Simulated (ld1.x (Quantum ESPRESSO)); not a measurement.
**Pseudopotential generation for W: ultrasoft, PBE**

Do these settings give a usable potential? It is generated, then checked for transferability, scattering, ghosts and hardness.

Method: ld1.x (Quantum ESPRESSO) 7.5, PBE, scalar-relativistic.

## Step 1: The design

Typed settings, in words:

| Quantity | Value |
| --- | --- |
| element | tungsten (W, Z = 74) |
| type | ultrasoft |
| frozen core | [Kr] 4d10 4f14 |
| valence charge | 14 |
| reference configuration | 5s2 5p6 5d4 6s2 6p0 |
| partial waves | 5s (bound): rcut 1.65, rcutus 2.00 bohr; 6s (bound): rcut 1.65, rcutus 2.00 bohr; 5p (bound): rcut 1.65, rcutus 1.95 bohr; 6p (bound, empty): rcut 1.65, rcutus 1.95 bohr; 5d (bound): rcut 1.75, rcutus 1.85 bohr; 5d channel at 0.05 Ry: rcut 1.75, rcutus 1.85 bohr |
| local potential | all-electron potential smoothed inside 2.00 bohr (lloc = -1) |
| core correction | not asked for |
| augmentation charge | PSQ, inside the norm-conserving radii |

An earlier all-electron run gives the scale for the radii.

All-electron outer shells of the reference configuration (PBE, scalar-relativistic, ld1.x):

```csv
shell,level (eV),outermost node (bohr),outermost maximum (bohr)
4d,-238.43,0.22,0.45
5s,-79.07,0.53,0.96
5p,-43.20,0.57,1.09
4f,-33.21,–,0.43
6s,-5.71,1.28,2.67
5d,-4.48,0.63,1.49
6p,-1.36,1.54,3.75
```

## Step 2: Generation

Contents of W.in:

```
 &input
   title='W', zed=74., rel=1, dft='PBE', iswitch=3,
   config='[Xe] 4f14 5d4 6s2 6p0',
   nld=3, rlderiv=2.20, eminld=-8.0, emaxld=5.0, deld=0.04
 /
 &inputp
   pseudotype=3, tm=.true., lloc=-1, rcloc=2.00,
   nlcc=.false.,
   which_augfun='PSQ', rmatch_augfun_nc=.true.,
   file_pseudopw='W.UPF', file_wfcaegen='ae.wfc', file_wfcncgen='nc.wfc', file_beta='beta', file_chi='chi', file_wfcusgen='us.wfc'
 /
6
5S  1  0   2.00   0.00  1.65  2.00  0.0
6S  2  0   2.00   0.00  1.65  2.00  0.0
5P  2  1   6.00   0.00  1.65  1.95  0.0
6P  3  1   0.00   0.00  1.65  1.95  0.0
5D  3  2   4.00   0.00  1.75  1.85  0.0
5D  3  2   0.00   0.05  1.75  1.85  0.0
 &test
   configts(1)='5s2 5p6 5d4 6s2 6p0'
 /
```

On the command line:

```sh
$ ld1.x < W.in > W.out
```

The output, W.out (without the banner and most projector matrices):

```text
     Program LD1 v.7.5
     --------------------------- All-electron run ----------------------------

     W
     scalar relativistic calculation

     atomic number is 74.00
     dft =PBE   lsd =0 sic =0 latt =0  beta=0.20 tr2=1.0E-14
     Exchange-correlation= PBE
                           (   1   4   3   4   0   0   0)
     mesh =1273 r(mesh) =  99.08072 a.u. xmin = -7.00 dx = 0.01250
     1 Ry =  13.60569312 eV, c = 137.03599908

     n l     nl                  e(Ry)          e(Ha)          e(eV)
     1 0     1S 1( 2.00)     -5108.0325     -2554.0163    -69498.3227
     2 0     2S 1( 2.00)      -881.6250      -440.8125    -11995.1197
     2 1     2P 1( 6.00)      -770.9375      -385.4687    -10489.1389
     3 0     3S 1( 2.00)      -203.0444      -101.5222     -2762.5605
     3 1     3P 1( 6.00)      -170.2715       -85.1358     -2316.6624
     4 0     4S 1( 2.00)       -41.8880       -20.9440      -569.9155
     4 1     4P 1( 6.00)       -31.1402       -15.5701      -423.6836
     3 2     3D 1(10.00)      -132.6048       -66.3024     -1804.1802
     5 0     5S 1( 2.00)        -5.8117        -2.9059       -79.0726
     5 1     5P 1( 6.00)        -3.1753        -1.5876       -43.2016
     4 2     4D 1(10.00)       -17.5243        -8.7621      -238.4301
     4 3     4F 1(14.00)        -2.4407        -1.2203       -33.2069
     5 2     5D 1( 4.00)        -0.3293        -0.1646        -4.4800
     6 0     6S 1( 2.00)        -0.4199        -0.2099        -5.7127
     6 1     6P 1( 0.00)        -0.1001        -0.0500        -1.3613

     final scf error:  6.9E-15 reached in  30 iterations

     Etot =  -32285.036163 Ry,  -16142.518081 Ha, -439260.294494 eV

     Ekin =   35580.599384 Ry,   17790.299692 Ha,  484098.716355 eV
     Encl =  -79832.739882 Ry,  -39916.369941 Ha,-1086179.759999 eV
     Eh   =   12612.479938 Ry,    6306.239969 Ha,  171601.531560 eV
     Exc  =    -645.375604 Ry,    -322.687802 Ha,   -8780.782411 eV

     normalization and overlap integrals

     s(1S/1S) =  1.000000  <r> =   0.0183  <r2> =    0.0005  r(max) =   0.0115
     s(2S/2S) =  1.000000  <r> =   0.0776  <r2> =    0.0071  r(max) =   0.0653
     s(2P/2P) =  1.000000  <r> =   0.0694  <r2> =    0.0059  r(max) =   0.0541
     s(3S/3S) =  1.000000  <r> =   0.2010  <r2> =    0.0462  r(max) =   0.1842
     s(3P/3P) =  1.000000  <r> =   0.2013  <r2> =    0.0470  r(max) =   0.1842
     s(4S/4S) =  1.000000  <r> =   0.4495  <r2> =    0.2281  r(max) =   0.4204
     s(4P/4P) =  1.000000  <r> =   0.4780  <r2> =    0.2599  r(max) =   0.4419
     s(3D/3D) =  1.000000  <r> =   0.1824  <r2> =    0.0390  r(max) =   0.1490
     s(5S/5S) =  1.000000  <r> =   1.0670  <r2> =    1.2795  r(max) =   0.9593
     s(5P/5P) =  1.000000  <r> =   1.2493  <r2> =    1.7716  r(max) =   1.0870
     s(4D/4D) =  1.000000  <r> =   0.5113  <r2> =    0.3030  r(max) =   0.4531
     s(4F/4F) =  1.000000  <r> =   0.6078  <r2> =    0.4644  r(max) =   0.4310
     s(5D/5D) =  1.000000  <r> =   2.0741  <r2> =    5.2814  r(max) =   1.4858
     s(6S/6S) =  1.000000  <r> =   3.1762  <r2> =   11.5366  r(max) =   2.6736
     s(6P/6P) =  1.000000  <r> =   4.8422  <r2> =   27.6044  r(max) =   3.7469

     ------------------------ End of All-electron run ------------------------

     --------------------- Generating US pseudopotential ---------------------

      Generating local potential from pseudized AE potential:
      Matching radius rcloc =   2.0000

      Local pseudo, rcloc= 2.006 Estimated cut-off energy=     6.24 Ry
      Wfc-us  5S rcutus= 2.006  Estimated cut-off energy=    14.32 Ry
      Wfc-us  6S rcutus= 2.006  Estimated cut-off energy=    29.16 Ry
      Wfc-us  5P rcutus= 1.956  Estimated cut-off energy=    22.34 Ry
      Wfc-us  6P rcutus= 1.956  Estimated cut-off energy=    41.11 Ry
      Wfc-us  5D rcutus= 1.861  Estimated cut-off energy=    32.75 Ry
      Wfc-us  5D rcutus= 1.861  Estimated cut-off energy=    33.77 Ry

     Q pseudized with Bessel functions
     Expected ecutrho=     139.4716 due to l1=  2   l2=  2

     ------------------- End of pseudopotential generation -------------------

     [... the all-electron block is printed once more ...]


     Computing logarithmic derivative in   2.20275
     Computing logarithmic derivative in   2.20275
     Computing the partial wave expansion
     R is outside the sphere for l=    0 j= 0.00
     R is outside the sphere for l=    0 j= 0.00
     R is outside the sphere for l=    1 j= 0.00
     R is outside the sphere for l=    1 j= 0.00
     R is outside the sphere for l=    2 j= 0.00
     R is outside the sphere for l=    2 j= 0.00

     ---------------------- Testing the pseudopotential ----------------------

     W
     scalar relativistic calculation

     atomic number is 74.00   valence charge is 14.00
     dft =PBE   lsd =0 sic =0 latt =0  beta=0.20 tr2=1.0E-14
     mesh =1273 r(mesh) =  99.08072 xmin = -7.00 dx = 0.01250

     n l     nl             e AE (Ry)        e PS (Ry)    De AE-PS (Ry)
     1 0     5S   1( 2.00)       -5.81173       -5.81166       -0.00007
     2 1     5P   1( 6.00)       -3.17526       -3.17519       -0.00007
     3 2     5D   1( 4.00)       -0.32927       -0.32926       -0.00002
     2 0     6S   1( 2.00)       -0.41988       -0.41987       -0.00001
     3 1     6P   1( 0.00)       -0.10005       -0.10005       -0.00000

     eps = 8.5E-15  iter =  5

     Etot =  -32285.036163 Ry,  -16142.518081 Ha, -439260.294494 eV
     Etotps =  -141.140020 Ry,     -70.570010 Ha,   -1920.307799 eV

     Ekin =      43.563386 Ry,      21.781693 Ha,     592.710063 eV
     Encl =    -279.077260 Ry,    -139.538630 Ha,   -3797.039557 eV
     Ehrt =     112.883795 Ry,      56.441897 Ha,    1535.862271 eV
     Ecxc =     -15.125518 Ry,      -7.562759 Ha,    -205.793153 eV
     Epseu=      -3.384423 Ry,      -1.692212 Ha,     -46.047424 eV

     ---------------------- End of pseudopotential test ----------------------
```

Wall time 2.3 s (1 thread of Neoverse-V1, shared host). This counts the later configuration tests of the new file too.

Partial waves on a coarse radial grid (AE all-electron, PS pseudo):

```
r (bohr)    5d AE   5d PS    6p AE    6p PS
   0.100   0.2086  0.0012   0.0400   0.0148
   0.200   0.0367  0.0097   0.0387   0.0571
   0.300  -0.2441  0.0316  -0.0855   0.1203
   0.400  -0.3244  0.0708  -0.1125   0.1948
   0.500  -0.2325  0.1285  -0.0525   0.2697
   0.600  -0.0610  0.2032   0.0356   0.3340
   0.700   0.1261  0.2906   0.1140   0.3789
   0.800   0.2967  0.3844   0.1676   0.3989
   0.900   0.4384  0.4774   0.1940   0.3921
   1.000   0.5486  0.5629   0.1964   0.3604
   1.100   0.6294  0.6348   0.1799   0.3088
   1.200   0.6848  0.6895   0.1497   0.2440
   1.300   0.7191  0.7255   0.1103   0.1732
   1.400   0.7368  0.7439   0.0655   0.1025
   1.500   0.7415  0.7473   0.0180   0.0363
   1.600   0.7365  0.7398  -0.0302  -0.0232
   1.700   0.7241  0.7252  -0.0776  -0.0759
   1.800   0.7065  0.7066  -0.1232  -0.1231
   1.900   0.6853  0.6853  -0.1664  -0.1664
   2.000   0.6616  0.6616  -0.2068  -0.2068
   2.100   0.6364  0.6364  -0.2442  -0.2442
   2.200   0.6104  0.6104  -0.2785  -0.2785
   2.300   0.5841  0.5841  -0.3098  -0.3098
   2.400   0.5578  0.5578  -0.3380  -0.3380
   2.500   0.5319  0.5319  -0.3633  -0.3633
   2.600   0.5064  0.5064  -0.3858  -0.3858
```

## Step 3: Configuration tests

Contents of W.test.in:

```
 &input
   title='W', zed=74., rel=1, dft='PBE', iswitch=2,
   config='[Xe] 4f14 5d4 6s2 6p0'
 /
 &test
   file_pseudo='W.UPF', nconf=8,
   configts(1)='5s2 5p6 5d4 6s2 6p0',
   configts(2)='5s2 5p6 5d4 6s1 6p0',
   configts(3)='5s2 5p6 5d4 6s0 6p0',
   configts(4)='5s2 5p6 5d3 6s0 6p0',
   configts(5)='5s2 5p6 5d4 6s1.5 6p0',
   configts(6)='5s2 5p6 5d4 6s1 6p1',
   configts(7)='5s1 5p6 5d4 6s2 6p0',
   configts(8)='5s2 5p5 5d4 6s2 6p0'
 /
```

On the command line:

```sh
$ ld1.x < W.test.in > W.test.out
```

W.test.out, the pseudopotential blocks, each with the warnings that came before it:

```text
     ---------------------- Testing the pseudopotential ----------------------

     W
     scalar relativistic calculation

     atomic number is 74.00   valence charge is 14.00
     dft =PBE   lsd =0 sic =0 latt =0  beta=0.20 tr2=1.0E-14
     mesh =1273 r(mesh) =  99.08072 xmin = -7.00 dx = 0.01250

     n l     nl             e AE (Ry)        e PS (Ry)    De AE-PS (Ry)
     1 0     5S   1( 2.00)       -5.81173       -5.81166       -0.00007
     2 1     5P   1( 6.00)       -3.17526       -3.17519       -0.00007
     3 2     5D   1( 4.00)       -0.32927       -0.32926       -0.00002
     2 0     6S   1( 2.00)       -0.41988       -0.41987       -0.00001
     3 1     6P   1( 0.00)       -0.10005       -0.10005       -0.00000

     eps = 8.5E-15  iter =  5

     Etot =  -32285.036163 Ry,  -16142.518081 Ha, -439260.294495 eV
     Etotps =  -141.140020 Ry,     -70.570010 Ha,   -1920.307799 eV

     Ekin =      43.563386 Ry,      21.781693 Ha,     592.710063 eV
     Encl =    -279.077260 Ry,    -139.538630 Ha,   -3797.039557 eV
     Ehrt =     112.883795 Ry,      56.441897 Ha,    1535.862271 eV
     Ecxc =     -15.125518 Ry,      -7.562759 Ha,    -205.793153 eV
     Epseu=      -3.384423 Ry,      -1.692212 Ha,     -46.047424 eV

     ---------------------- End of pseudopotential test ----------------------

     ---------------------- Testing the pseudopotential ----------------------

     W
     [...]
     n l     nl             e AE (Ry)        e PS (Ry)    De AE-PS (Ry)
     1 0     5S   1( 2.00)       -6.36222       -6.36265        0.00042
     2 1     5P   1( 6.00)       -3.72754       -3.72846        0.00092
     3 2     5D   1( 4.00)       -0.86192       -0.86179       -0.00014
     2 0     6S   1( 1.00)       -0.89530       -0.89523       -0.00007
     3 1     6P   1( 0.00)       -0.50053       -0.50024       -0.00029

     eps = 5.5E-15  iter = 13

     Etot =  -32284.383265 Ry,  -16142.191633 Ha, -439251.411371 eV
     Etotps =  -140.486911 Ry,     -70.243456 Ha,   -1911.421803 eV
     dEtot_ae =       0.652898 Ry
     dEtot_ps =       0.653109 Ry,   Delta E=      -0.000211 Ry

     [...]
     ---------------------- End of pseudopotential test ----------------------

     ---------------------- Testing the pseudopotential ----------------------

     W
     [...]
     n l     nl             e AE (Ry)        e PS (Ry)    De AE-PS (Ry)
     1 0     5S   1( 2.00)       -6.99354       -6.99617        0.00263
     2 1     5P   1( 6.00)       -4.35840       -4.36246        0.00406
     3 2     5D   1( 4.00)       -1.46122       -1.46084       -0.00038
     2 0     6S   1( 0.00)       -1.41739       -1.41694       -0.00045
     3 1     6P   1( 0.00)       -0.95514       -0.95432       -0.00082

     eps = 4.6E-15  iter = 15

     Etot =  -32283.230847 Ry,  -16141.615423 Ha, -439235.731921 eV
     Etotps =  -139.334332 Ry,     -69.667166 Ha,   -1895.740164 eV
     dEtot_ae =       1.805316 Ry
     dEtot_ps =       1.805688 Ry,   Delta E=      -0.000372 Ry

     [...]
     ---------------------- End of pseudopotential test ----------------------

     ---------------------- Testing the pseudopotential ----------------------

     W
     [...]
     n l     nl             e AE (Ry)        e PS (Ry)    De AE-PS (Ry)
     1 0     5S   1( 2.00)       -7.93503       -7.95224        0.01722  !
     2 1     5P   1( 6.00)       -5.27905       -5.29924        0.02018  !
     3 2     5D   1( 3.00)       -2.28639       -2.28836        0.00197
     2 0     6S   1( 0.00)       -2.08186       -2.08141       -0.00045
     3 1     6P   1( 0.00)       -1.53018       -1.53509        0.00491

     eps = 5.5E-15  iter = 16

     Etot =  -32281.365306 Ry,  -16140.682653 Ha, -439210.349951 eV
     Etotps =  -137.467993 Ry,     -68.733997 Ha,   -1870.347329 eV
     dEtot_ae =       3.670856 Ry
     dEtot_ps =       3.672027 Ry,   Delta E=      -0.001171 Ry

     [...]
     ---------------------- End of pseudopotential test ----------------------

     ---------------------- Testing the pseudopotential ----------------------

     W
     [...]
     n l     nl             e AE (Ry)        e PS (Ry)    De AE-PS (Ry)
     1 0     5S   1( 2.00)       -6.07578       -6.07577       -0.00001
     2 1     5P   1( 6.00)       -3.44042       -3.44060        0.00018
     3 2     5D   1( 4.00)       -0.58620       -0.58613       -0.00007
     2 0     6S   1( 1.50)       -0.65091       -0.65090       -0.00002
     3 1     6P   1( 0.00)       -0.29183       -0.29172       -0.00011

     eps = 1.4E-15  iter =  9

     Etot =  -32284.769172 Ry,  -16142.384586 Ha, -439256.661901 eV
     Etotps =  -140.872941 Ry,     -70.436471 Ha,   -1916.674010 eV
     dEtot_ae =       0.266991 Ry
     dEtot_ps =       0.267079 Ry,   Delta E=      -0.000088 Ry

     [...]
     ---------------------- End of pseudopotential test ----------------------

     ---------------------- Testing the pseudopotential ----------------------

     W
     [...]
     n l     nl             e AE (Ry)        e PS (Ry)    De AE-PS (Ry)
     1 0     5S   1( 2.00)       -5.92984       -5.93676        0.00692  !
     2 1     5P   1( 6.00)       -3.29368       -3.30174        0.00806  !
     3 2     5D   1( 4.00)       -0.43350       -0.43408        0.00058
     2 0     6S   1( 1.00)       -0.49664       -0.49725        0.00061
     3 1     6P   1( 1.00)       -0.15553       -0.15507       -0.00046

     eps = 8.2E-15  iter = 16

     Etot =  -32284.705785 Ry,  -16142.352892 Ha, -439255.799470 eV
     Etotps =  -140.809082 Ry,     -70.404541 Ha,   -1915.805164 eV
     dEtot_ae =       0.330378 Ry
     dEtot_ps =       0.330938 Ry,   Delta E=      -0.000559 Ry

     [...]
     ---------------------- End of pseudopotential test ----------------------

     Warning: n=1, l=0 expected 0 nodes, found 1
     Warning: n=2, l=1 expected 0 nodes, found 1
     ---------------------- Testing the pseudopotential ----------------------

     W
     [...]
     n l     nl             e AE (Ry)        e PS (Ry)    De AE-PS (Ry)
     1 0     5S   1( 1.00)       -6.78459       -6.84095        0.05636  !
     2 1     5P   1( 6.00)       -4.09607       -4.17692        0.08084  !
     3 2     5D   1( 4.00)       -1.08787       -1.09974        0.01187  !
     2 0     6S   1( 2.00)       -0.99071       -0.99328        0.00257
     3 1     6P   1( 0.00)       -0.55240       -0.54564       -0.00676  !

     eps = 8.8E-15  iter = 16

     Etot =  -32278.757825 Ry,  -16139.378912 Ha, -439174.873354 eV
     Etotps =  -134.832806 Ry,     -67.416403 Ha,   -1834.493780 eV
     dEtot_ae =       6.278338 Ry
     dEtot_ps =       6.307214 Ry,   Delta E=      -0.028876 Ry

     [...]
     ---------------------- End of pseudopotential test ----------------------

     Warning: n=2, l=0 expected 1 nodes, found 2
     ---------------------- Testing the pseudopotential ----------------------

     W
     [...]
     n l     nl             e AE (Ry)        e PS (Ry)    De AE-PS (Ry)
     1 0     5S   1( 2.00)       -6.72999       -6.80617        0.07619  !
     2 1     5P   1( 5.00)       -4.05453       -4.14544        0.09091  !
     3 2     5D   1( 4.00)       -1.07161       -1.08326        0.01165  !
     2 0     6S   1( 2.00)       -0.99032       -0.99334        0.00302
     3 1     6P   1( 0.00)       -0.55306       -0.54579       -0.00727  !

     eps = 6.0E-15  iter = 16

     Etot =  -32281.439054 Ry,  -16140.719527 Ha, -439211.353339 eV
     Etotps =  -137.495194 Ry,     -68.747597 Ha,   -1870.717411 eV
     dEtot_ae =       3.597109 Ry
     dEtot_ps =       3.644826 Ry,   Delta E=      -0.047718 Ry

     [...]
     ---------------------- End of pseudopotential test ----------------------
```

Energies count from the reference configuration 5s2 5p6 5d4 6s2 6p0; the error is all-electron less pseudo. A star marks tests that logged a warning.

```tsv
valence configuration	charge	ΔE all-electron (eV)	error AE − PS (meV)
5s2 5p6 5d4 6s1 6p0	+1	8.883	-2.9
5s2 5p6 5d4 6s0 6p0	+2	24.563	-5.1
5s2 5p6 5d3 6s0 6p0	+3	49.945	-16
5s2 5p6 5d4 6s1.5 6p0	+0.5	3.633	-1.2
5s2 5p6 5d4 6s1 6p1	0	4.495	-7.6
5s1 5p6 5d4 6s2 6p0 *	+1	85.421	-393
5s2 5p5 5d4 6s2 6p0 *	+1	48.941	-649
```

## Step 4: Scattering by logarithmic derivatives

Taken from the files of the generation run. The phase is arctan(r·u′/u) with u = r·R, unwrapped, with energies in Ry. A pole is an energy at which the radial function vanishes at the test radius. The pseudo phase is shifted by a multiple of π to meet the all-electron one at the reference energy. Levels narrower than the energy grid can be missing from the poles. Left out: p, where the overlap operator is not positive , so their phases aren't trusted. The last column is the largest difference on the grid between −1 and +1 Ry.

| channel | radius (bohr) | reference (Ry) | poles AE | poles PS | window around the reference with phases within 0.05 rad (Ry) | largest difference near zero (rad) |
| --- | --- | --- | --- | --- | --- | --- |
| s | 2.20 | -0.42 | -5.69 | -5.69 | the whole range | 0.003 |
| d | 2.20 | -0.33 | 1.03 | 1.02 | the whole range | 0.000 |

Phases (rad) along the scan:

```
E (Ry)    s AE    s PS    d AE    d PS
 -8.00   1.378   1.378   1.405   1.405
 -7.52   1.364   1.365   1.400   1.400
 -7.04   1.344   1.345   1.393   1.393
 -6.56   1.303   1.304   1.386   1.386
 -6.08   1.065   1.065   1.378   1.378
 -5.60  -1.627  -1.627   1.369   1.369
 -5.12  -1.729  -1.728   1.358   1.358
 -4.64  -1.765  -1.765   1.345   1.345
 -4.16  -1.791  -1.791   1.329   1.329
 -3.68  -1.816  -1.816   1.310   1.310
 -3.20  -1.844  -1.843   1.284   1.284
 -2.72  -1.877  -1.876   1.249   1.249
 -2.24  -1.919  -1.919   1.197   1.197
 -1.76  -1.976  -1.976   1.110   1.109
 -1.28  -2.061  -2.060   0.928   0.928
 -0.80  -2.196  -2.196   0.400   0.400
 -0.32  -2.441  -2.441  -0.773  -0.773
  0.16  -2.911  -2.910  -1.303  -1.303
  0.64  -3.575  -3.572  -1.490  -1.490
  1.12  -4.050  -4.047  -1.586  -1.587
  1.60  -4.298  -4.295  -1.652  -1.652
  2.08  -4.436  -4.433  -1.706  -1.706
  2.56  -4.522  -4.518  -1.758  -1.759
  3.04  -4.581  -4.577  -1.817  -1.818
  3.52  -4.624  -4.620  -1.892  -1.893
  4.00  -4.658  -4.653  -2.002  -2.003
  4.48  -4.686  -4.680  -2.189  -2.190
  4.96  -4.710  -4.703  -2.565  -2.562
```

## Step 5: Plane-wave convergence, by spherical Bessel functions

This step uses the generator's waves and projectors in a separate script. Basis: spherical Bessel functions vanishing at 20 bohr, q² up to the cutoff; potential fixed at the reference.

No cutoffs are read. The overlap operator is not positive in p (lowest eigenvalue -0.847), so the test is not defined there. The ghost test is not conclusive.

## Step 6: What came out

| quantity | value |
| --- | --- |
| cutoffs | not determined |
| bound ghosts | not determined |
| largest test error (AE − PS) | -649 meV, for 5s2 5p5 5d4 6s2 6p0 (one of 2 tests with a warning) |
| largest phase difference near zero energy, channels read | 0.003 rad |
| lowest eigenvalue of the overlap (Bessel basis) | -0.847 (p) |
| density cutoff estimated by the generator | 139 Ry |

**Reading.** The overlap operator is not positive definite in p, so a plane-wave run would break down once the basis is large enough. By total energies transferability is poor: the largest error is 649 meV on 48.9 eV, for 5s2 5p5 5d4 6s2 6p0. That test lies far up in energy; among those under 40 eV, nearer to bonding, the largest error is 7.6 meV. No cutoffs are read. Ghosts could not be judged. Near zero energy the phases of the channels with partial waves that could be evaluated agree within 0.003 rad. These are tests on the free atom; a crystal test is still owed.
